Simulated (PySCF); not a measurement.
# C₇H₁₁N: a tour of settings, part 2 of 2

PySCF 2.14.0. Atoms count from 0.

## (5) Spin-spin couplings: wB97X-D/def2-SVPD

The job: settings as JSON, then the geometry in Å.

```
{"job": {"kind": "j", "xc": "wB97X-D", "basis": "def2-SVPD"}, "charge": 0, "multiplicity": 1}
C      0.827653    -2.075211    -0.110887
C      0.910764    -0.749529    -0.214220
C      2.215503    -0.100201    -0.094346
N      2.348058     1.135673    -0.301863
C     -0.245407     0.163225    -0.470652
C     -0.566176     1.199768     0.627700
C     -2.059494     0.918354     0.415715
C     -1.690161    -0.352413    -0.362800
H     -0.100854    -2.606598    -0.222890
H      1.700343    -2.680626     0.073453
H      3.040786    -0.778347     0.170222
H      3.294662     1.495685    -0.205005
H     -0.069820     0.671641    -1.420825
H     -0.216214     0.877079     1.606041
H     -0.218380     2.211569     0.442649
H     -2.655403     0.775057     1.314742
H     -2.538475     1.667904    -0.210505
H     -2.213539    -0.521970    -1.301721
H     -1.773650    -1.241810     0.257729
```

With the program's defaults for keys left out, this is: wB97X-D/def2-SVPD indirect spin-spin coupling, non-relativistic, gas phase.

Output:

```text
coarse grid: 15488 points
cycle   1  E = -327.6202961187  dE =  1.365e+00  |g| = 4.192e-01  |ddm| = 7.662e+00
cycle   2  E = -327.6229838910  dE = -2.688e-03  |g| = 4.661e-01  |ddm| = 2.172e+00
cycle   3  E = -327.6690372499  dE = -4.605e-02  |g| = 5.702e-02  |ddm| = 1.111e+00
cycle   4  E = -327.6698368299  dE = -7.996e-04  |g| = 2.696e-02  |ddm| = 2.037e-01
cycle   5  E = -327.6700290200  dE = -1.922e-04  |g| = 4.464e-03  |ddm| = 9.014e-02
cycle   6  E = -327.6700362704  dE = -7.250e-06  |g| = 1.707e-03  |ddm| = 2.363e-02
final grid: 148544 points
cycle   7  E = -327.7225399951  dE = -1.161e-04  |g| = 5.742e-03  |ddm| = 2.605e-01
cycle   8  E = -327.7225410364  dE = -1.041e-06  |g| = 5.964e-03  |ddm| = 4.028e-02
cycle   9  E = -327.7225487943  dE = -7.758e-06  |g| = 8.353e-04  |ddm| = 1.445e-02
cycle  10  E = -327.7225489245  dE = -1.302e-07  |g| = 4.654e-04  |ddm| = 4.251e-03
cycle  11  E = -327.7225489830  dE = -5.847e-08  |g| = 5.301e-05  |ddm| = 1.921e-03
cycle  12  E = -327.7225489840  dE = -1.087e-09  |g| = 2.150e-05  |ddm| = 2.974e-04
cycle  13  E = -327.7225489842  dE = -2.047e-10  |g| = 5.657e-06  |ddm| = 1.423e-04
converged SCF energy = -327.7225489842

Indirect spin-spin couplings (Hz)
  i      j    bonds     total        FC       PSO       DSO        SD
  0 C    1 C    1    169.410   177.793    -8.593     0.210         -
  0 C    2 C    2      0.761     0.801    -0.035    -0.005         -
  0 C    3 N    3     -8.048    -6.805     0.001     0.041    -1.285
  0 C    4 C    2      0.542     0.837    -0.289    -0.005         -
  0 C    5 C    3      6.433     6.404     0.074    -0.046         -
  0 C    6 C    4     -0.515    -0.482     0.017    -0.049         -
  0 C    7 C    3      7.702     7.824    -0.146     0.023         -
  0 C    8 H    1    185.928   185.248    -0.039     0.719         -
  0 C    9 H    1    186.475   185.715     0.061     0.699         -
  0 C   10 H    3      3.742     3.925    -0.245     0.062         -
  0 C   11 H    4     -1.577    -1.417     0.252    -0.411         -
  0 C   12 H    3      6.877     7.050     0.146    -0.319         -
  0 C   13 H    4     -0.439    -0.447     0.045    -0.038         -
  0 C   14 H    4     -0.215    -0.142     0.265    -0.338         -
  0 C   16 H    5      0.307     0.414     0.181    -0.288         -
  0 C   17 H    4     -0.448    -0.333    -0.012    -0.103         -
  0 C   18 H    4      0.336     0.342    -0.296     0.290         -
  1 C    2 C    1    123.815   125.538    -2.017     0.294         -
  1 C    3 N    2     -9.436   -10.073     0.018     0.005     0.614
  1 C    4 C    1     97.601    98.625    -1.342     0.319         -
  1 C    5 C    2     -7.165    -7.014    -0.201     0.051         -
  1 C    6 C    3      8.340     8.356     0.027    -0.043         -
  1 C    7 C    2     -2.554    -2.396    -0.191     0.032         -
  1 C    8 H    2     -6.216    -4.344    -1.529    -0.344         -
  1 C    9 H    2     -7.211    -5.257    -1.588    -0.366         -
  1 C   10 H    2      9.717    10.295    -0.480    -0.098         -
  1 C   11 H    3     19.588    19.920     0.236    -0.568         -
  1 C   12 H    2    -11.567   -11.581    -0.130     0.145         -
  1 C   13 H    3      5.991     5.826    -0.138     0.303         -
  1 C   14 H    3      1.167     1.274     0.027    -0.133         -
  1 C   15 H    4      1.401     1.462     0.149    -0.210         -
  1 C   16 H    4     -0.485    -0.397     0.206    -0.294         -
  1 C   17 H    3      1.210     1.336     0.038    -0.164         -
  1 C   18 H    3      5.278     5.380    -0.286     0.185         -
  2 C    3 N    1    -41.459   -47.216     7.398    -0.059    -1.582
  2 C    4 C    2      0.846     0.916    -0.116     0.047         -
  2 C    5 C    3      2.553     2.579    -0.049     0.023         -
  2 C    6 C    4     -0.670    -0.662     0.046    -0.054         -
  2 C    7 C    3      5.124     5.121     0.055    -0.053         -
  2 C    8 H    3     16.043    16.271     0.199    -0.427         -
  2 C    9 H    3     11.364    11.393    -0.166     0.137         -
  2 C   10 H    1    180.968   180.552    -0.614     1.030         -
  2 C   11 H    2    -11.679    -8.560    -2.395    -0.723         -
  2 C   12 H    3      2.671     2.807    -0.203     0.067         -
  2 C   13 H    4     -0.226    -0.278    -0.113     0.165         -
  2 C   14 H    4     -0.167    -0.078    -0.043    -0.045         -
  2 C   18 H    4     -0.593    -0.540     0.131    -0.184         -
  3 N    4 C    3     -4.222    -4.214     0.020    -0.024    -0.004
  3 N    5 C    4     -2.080    -2.093     0.022    -0.023     0.015
  3 N    6 C    5     -0.771    -0.773    -0.012     0.015    -0.000
  3 N    8 H    4      0.289     0.107     0.002     0.158     0.023
  3 N    9 H    4      1.073     1.065    -0.118     0.132    -0.007
  3 N   10 H    2      4.851     3.617     1.083     0.270    -0.118
  3 N   11 H    1    -70.271   -69.488    -0.553    -0.260     0.031
  3 N   12 H    4      0.287     0.266     0.131    -0.117     0.007
  3 N   14 H    5     -0.889    -0.807     0.056    -0.131    -0.007
  4 C    5 C    1     61.038    59.917     0.854     0.267         -
  4 C    6 C    2    -14.743   -14.668    -0.143     0.067         -
  4 C    7 C    1     63.359    62.429     0.667     0.263         -
  4 C    8 H    3      6.410     6.457    -0.142     0.096         -
  4 C    9 H    3      9.974    10.210     0.162    -0.399         -
  4 C   10 H    3      3.336     3.497     0.204    -0.366         -
  4 C   12 H    1    159.153   157.497     0.395     1.261         -
  4 C   13 H    2     -7.037    -7.288     0.243     0.008         -
  4 C   14 H    2     -5.930    -6.094     0.225    -0.060         -
  4 C   15 H    3     10.058    10.265     0.198    -0.405         -
  4 C   16 H    3      0.935     1.003     0.068    -0.136         -
  4 C   17 H    2     -5.245    -5.377     0.221    -0.088         -
  4 C   18 H    2     -7.192    -7.497     0.318    -0.013         -
  5 C    6 C    1     60.631    59.548     0.866     0.217         -
  5 C    7 C    2    -15.825   -15.727    -0.147     0.049         -
  5 C    8 H    4     -1.583    -1.542     0.124    -0.164         -
  5 C    9 H    4     -1.401    -1.325     0.193    -0.269         -
  5 C   10 H    4     -0.485    -0.412     0.171    -0.244         -
  5 C   11 H    5      0.406     0.464     0.172    -0.230         -
  5 C   12 H    2     -9.366    -9.593     0.235    -0.008         -
  5 C   13 H    1    157.055   155.511     0.545     0.999         -
  5 C   14 H    1    169.786   168.456     0.386     0.944         -
  5 C   15 H    2     -5.397    -5.525     0.327    -0.199         -
  5 C   16 H    2     -6.466    -6.634     0.312    -0.144         -
  5 C   17 H    3      9.082     9.304     0.237    -0.459         -
  5 C   18 H    3      0.891     1.003     0.062    -0.173         -
  6 C    7 C    1     60.769    59.698     0.857     0.215         -
  6 C   10 H    5      0.310     0.387     0.206    -0.282         -
  6 C   12 H    3      1.071     1.131     0.083    -0.143         -
  6 C   13 H    2     -6.475    -6.659     0.317    -0.133         -
  6 C   14 H    2     -4.718    -4.839     0.336    -0.214         -
  6 C   15 H    1    161.494   159.990     0.646     0.858         -
  6 C   16 H    1    161.329   159.764     0.684     0.881         -
  6 C   17 H    2     -5.164    -5.299     0.354    -0.220         -
  6 C   18 H    2     -6.968    -7.155     0.310    -0.123         -
  7 C    8 H    4      0.644     0.543    -0.235     0.336         -
  7 C    9 H    4      0.728     0.826     0.171    -0.270         -
  7 C   10 H    4      0.672     0.755     0.201    -0.285         -
  7 C   12 H    2     -5.785    -5.938     0.208    -0.054         -
  7 C   13 H    3      0.826     0.917     0.087    -0.178         -
  7 C   14 H    3      9.935    10.148     0.243    -0.455         -
  7 C   15 H    2     -5.262    -5.391     0.335    -0.206         -
  7 C   16 H    2     -6.434    -6.596     0.317    -0.155         -
  7 C   17 H    1    161.789   160.281     0.598     0.910         -
  7 C   18 H    1    154.611   152.987     0.641     0.983         -
  8 H    9 H    2     -4.173    -3.465     2.514    -3.222         -
  8 H   10 H    4     -0.921    -0.408     1.081    -1.594         -
  8 H   11 H    5      0.717     1.226     1.069    -1.578         -
  8 H   12 H    4     -2.465    -2.169     0.684    -0.980         -
  8 H   14 H    5     -0.290     0.055     0.955    -1.300         -
  8 H   16 H    6     -0.253    -0.028     0.693    -0.917         -
  8 H   17 H    5      0.167     0.052    -0.324     0.439         -
  8 H   18 H    5      0.517    -0.250    -2.144     2.910         -
  9 H   11 H    5      0.485     0.763     0.768    -1.046         -
  9 H   12 H    4     -2.610    -2.121     1.072    -1.561         -
  9 H   14 H    5     -0.238     0.104     0.886    -1.228         -
  9 H   16 H    6     -0.386    -0.054     0.865    -1.196         -
  9 H   17 H    5     -0.330     0.014     0.807    -1.151         -
  9 H   18 H    5     -0.214     0.029     0.506    -0.750         -
 10 H   11 H    3     12.057    12.712     0.028    -0.682         -
 10 H   12 H    4     -1.023    -0.522     1.013    -1.513         -
 10 H   14 H    5     -0.399    -0.045     0.804    -1.158         -
 10 H   16 H    6     -0.328    -0.022     0.827    -1.133         -
 10 H   17 H    5     -0.197     0.117     0.822    -1.136         -
 11 H   13 H    6     -0.281    -0.038     0.592    -0.835         -
 11 H   15 H    7     -0.275    -0.003     0.765    -1.036         -
 11 H   16 H    7     -0.227     0.011     0.678    -0.915         -
 11 H   17 H    6     -0.343    -0.022     0.850    -1.171         -
 11 H   18 H    6     -0.347     0.002     0.894    -1.243         -
 12 H   13 H    3      6.576     7.245     1.674    -2.343         -
 12 H   14 H    3      6.771     6.547    -0.302     0.526         -
 12 H   15 H    4     -1.581    -0.942     1.497    -2.136         -
 12 H   16 H    4     -0.200    -0.219    -0.118     0.138         -
 12 H   17 H    3      5.918     5.751    -0.151     0.318         -
 12 H   18 H    3      6.438     7.124     1.705    -2.391         -
 13 H   14 H    2    -11.791   -11.428     1.669    -2.031         -
 13 H   15 H    3      6.989     6.872    -0.011     0.127         -
 13 H   16 H    3      6.438     7.165     1.757    -2.484         -
 13 H   17 H    4     -1.366    -0.709     1.542    -2.199         -
 13 H   18 H    4     -0.196    -0.187    -0.068     0.059         -
 14 H   15 H    3      1.198     1.732     1.313    -1.847         -
 14 H   16 H    3      6.595     6.502     0.042     0.051         -
 14 H   17 H    4      1.099     1.582     1.200    -1.683         -
 14 H   18 H    4     -1.397    -0.740     1.522    -2.179         -
 15 H   16 H    2    -11.411   -10.971     1.945    -2.385         -
 15 H   17 H    3      1.008     1.547     1.332    -1.872         -
 15 H   18 H    3      7.047     6.920    -0.041     0.168         -
 16 H   17 H    3      6.567     6.483     0.076     0.007         -
 16 H   18 H    3      6.424     7.152     1.761    -2.489         -
 17 H   18 H    2    -11.302   -10.927     1.777    -2.152         -
```

Wall time 86 s (1 thread of Intel Xeon Platinum 8488C, shared host); peak memory 1.1 GiB.

This basis has no tight s functions, so the Fermi-contact terms are rough.

A choice of the couplings up to four bonds, sorted by the number of bonds, with means over like pairs; isotopes 13C, 1H, 15N:

```
   pair  bonds  J (Hz)  Fermi contact (Hz)  dihedral (°)
  C0–H9      1   186.5               185.7             –
  C0–H8      1   185.9               185.2             –
 C2–H10      1   181.0               180.6             –
  C0–C1      1   169.4               177.8             –
 C5–H14      1   165.8               164.4             –
 C6–H15      1   161.5               160.0             –
 C6–H16      1   161.3               159.8             –
 C4–H12      1   159.2               157.5             –
 C5–H13      1   155.8               154.2             –
  C5–C7      2   -15.8               -15.7             –
  C4–C6      2   -14.7               -14.7             –
 C2–H11      2   -11.7                -8.6             –
 C1–H12      2   -11.6               -11.6             –
H13–H14      2   -11.5               -11.2             –
H15–H16      2   -11.4               -11.0             –
 C1–H10      2     9.7                10.3             –
  C1–N3      2    -9.4               -10.1             –
 C5–H12      2    -7.6                -7.8             –
 C1–H11      3    19.6                19.9          -179
  C2–H8      3    16.0                16.3          -178
H10–H11      3    12.1                12.7             0
  C2–H9      3    11.4                11.4             1
 C4–H15      3    10.1                10.3             –
  C4–H9      3    10.0                10.2           180
 C5–H17      3     9.5                 9.7             –
  C1–C6      3     8.3                 8.4             –
  C0–N3      3    -8.0                -6.8           174
 H9–H12      4    -2.6                -2.1             –
 H8–H12      4    -2.5                -2.2             –
H12–H15      4    -1.6                -0.9             –
 C0–H11      4    -1.6                -1.4             –
 C1–H15      4     1.4                 1.5             –
H13–H17      4    -1.4                -0.7             –
H14–H17      4     1.1                 1.6             –
  N3–H9      4     1.1                 1.1             –
  N3–C5      4    -1.0                -1.0             –
```

The spin-dipole term was solved for some atoms only; pairs without it lack that part.

Quadrupole couplings from the field gradients of the same density:

```
atom  isotope  eQq/h (MHz)     η
  N3      14N       -4.368  0.38
```

## (6) TDDFT and polarisability: PBE0/STO-3G

The job, as its differences from that of step 5:

```diff
@@ -1,2 +1,2 @@
-{"job": {"kind": "j", "xc": "wB97X-D", "basis": "def2-SVPD"}, "charge": 0, "multiplicity": 1}
+{"job": {"kind": "uv", "xc": "PBE0", "basis": "STO-3G", "nstates": 6, "ntriplets": 0, "tda": false, "scf": {"conv": 1e-11}}, "charge": 0, "multiplicity": 1}
 C      0.827653    -2.075211    -0.110887
```

Method: TDDFT PBE0/STO-3G, vertical, gas phase, core orbitals frozen in the response.

Output:

```text
final grid: 148544 points
cycle   1  E = -323.6092026083  dE =  1.290e+00  |g| = 4.206e-01  |ddm| = 5.651e+00
cycle   2  E = -323.5295919568  dE =  7.961e-02  |g| = 6.801e-01  |ddm| = 1.302e+00
cycle   3  E = -323.6676961331  dE = -1.381e-01  |g| = 5.999e-02  |ddm| = 8.367e-01
cycle   4  E = -323.6687859423  dE = -1.090e-03  |g| = 2.316e-02  |ddm| = 1.086e-01
cycle   5  E = -323.6689027779  dE = -1.168e-04  |g| = 1.313e-02  |ddm| = 4.090e-02
cycle   6  E = -323.6689555834  dE = -5.281e-05  |g| = 1.245e-03  |ddm| = 1.640e-02
cycle   7  E = -323.6689560522  dE = -4.688e-07  |g| = 2.910e-04  |ddm| = 1.761e-03
cycle   8  E = -323.6689560774  dE = -2.521e-08  |g| = 4.823e-05  |ddm| = 3.705e-04
cycle   9  E = -323.6689560780  dE = -6.291e-10  |g| = 1.510e-05  |ddm| = 7.057e-05
cycle  10  E = -323.6689560781  dE = -6.298e-11  |g| = 2.253e-06  |ddm| = 1.880e-05
cycle  11  E = -323.6689560781  dE = -1.137e-12  |g| = 5.266e-07  |ddm| = 3.173e-06
converged SCF energy = -323.6689560781

Static polarisability (au): isotropic 42.033, principal 24.311 42.865 58.924

Singlet excitations
state   eV       nm        f      main configurations
  1   4.7829    259.2   0.00403   H->L 0.98
  2   7.3490    168.7   0.25326   H-1->L 0.75, H-3->L 0.12, H-2->L 0.09
  3   7.8120    158.7   0.00954   H-2->L 0.68, H-3->L 0.16
  4   8.0569    153.9   0.06522   H-3->L 0.47, H-4->L 0.39
  5   8.4207    147.2   0.11358   H-4->L 0.38, H-3->L 0.20, H-2->L 0.17
  6   8.4607    146.5   0.00895   H->L+1 0.82, H-4->L 0.12
```

Run time: 6.4 s. Hardware: 1 thread of Intel Xeon Platinum 8488C, shared host; peak memory 0.48 GiB.

The orbitals next to the gap, with their largest atomic shares:

```
orbital     eV                      atoms
 HOMO−3  -7.25  C5 21 %, C4 19 %, C7 19 %
 HOMO−2  -7.22  C4 18 %, C6 17 %, C7 16 %
 HOMO−1  -5.38  C0 43 %, C1 26 %, N3 18 %
   HOMO  -4.79   N3 79 %, H10 8 %, C1 4 %
   LUMO   1.83  C0 32 %, N3 32 %, C2 21 %
 LUMO+1   5.38  C1 33 %, C2 30 %, C0 17 %
 LUMO+2   9.37    C4 14 %, C1 9 %, C7 9 %
```

With each of the 6 states as a Gaussian band of 0.4 eV half-width at 1/e, the curve within the window shown has maxima at 260 nm (ε 160), 169 nm (ε 10,000), 150 nm (ε 6,500) L/(mol cm). Beyond the last state computed it falls off for lack of states. The curve at chosen wavelengths:

(nm, ε (L/mol/cm)): (142, 2560), (148, 6241), (154, 5593), (160, 5673), (167, 10110), (173, 8752), (179, 3702), (185, 860), (191, 123), (197, 12), (204, 1), (210, 0), (216, 0), (222, 3), (228, 10), (234, 29), (241, 69), (247, 112), (253, 148), (259, 163), (265, 154), (271, 127), (278, 88), (284, 57), (290, 34), (296, 19)

Further results of this job:

```
           property  computed
  dipole moment (D)      1.30
polarisability (Å³)      6.23
 HOMO–LUMO gap (eV)      6.62
      −ε(HOMO) (eV)      4.79
```

## (7) What came out

The summary covers parts 1 to 2.

| quantity | value |
| --- | --- |
| largest coupling of the table (wB97X-D/def2-SVPD) | 1J(C,H) C0–H9, 186.5 Hz |
| lowest singlet (PBE0/STO-3G) | 4.78 eV (259 nm), f = 0.004 |
| brightest single state of those computed | state 2, 7.35 eV, f = 0.253 |
| property runs in this session | 5, of which 2 failed and 2 gave unsound results |

What this shows: A minimal basis gives no usable values, so read them as a test of settings alone. Of the pairs tabulated at wB97X-D/def2-SVPD, C0–H9 couples most strongly (186.5 Hz; Fermi contact 185.7 Hz). Couplings across rotatable bonds belong to this one conformer; where others are populated, the observed values are averages. The first singlet state (HOMO→LUMO 0.98) lies at 4.78 eV and is weak; of the 6 states computed, the strongest absorption comes from state 2 at 7.35 eV. At PBE0/STO-3G, states above −ε(HOMO) (4.79 eV) lie where TDDFT describes them poorly and they hang on the basis; the brightest is among them. The basis of PBE0/STO-3G has no diffuse functions, so Rydberg states are missing and the high states are unreliable. Couplings from bases without tight functions are rough.
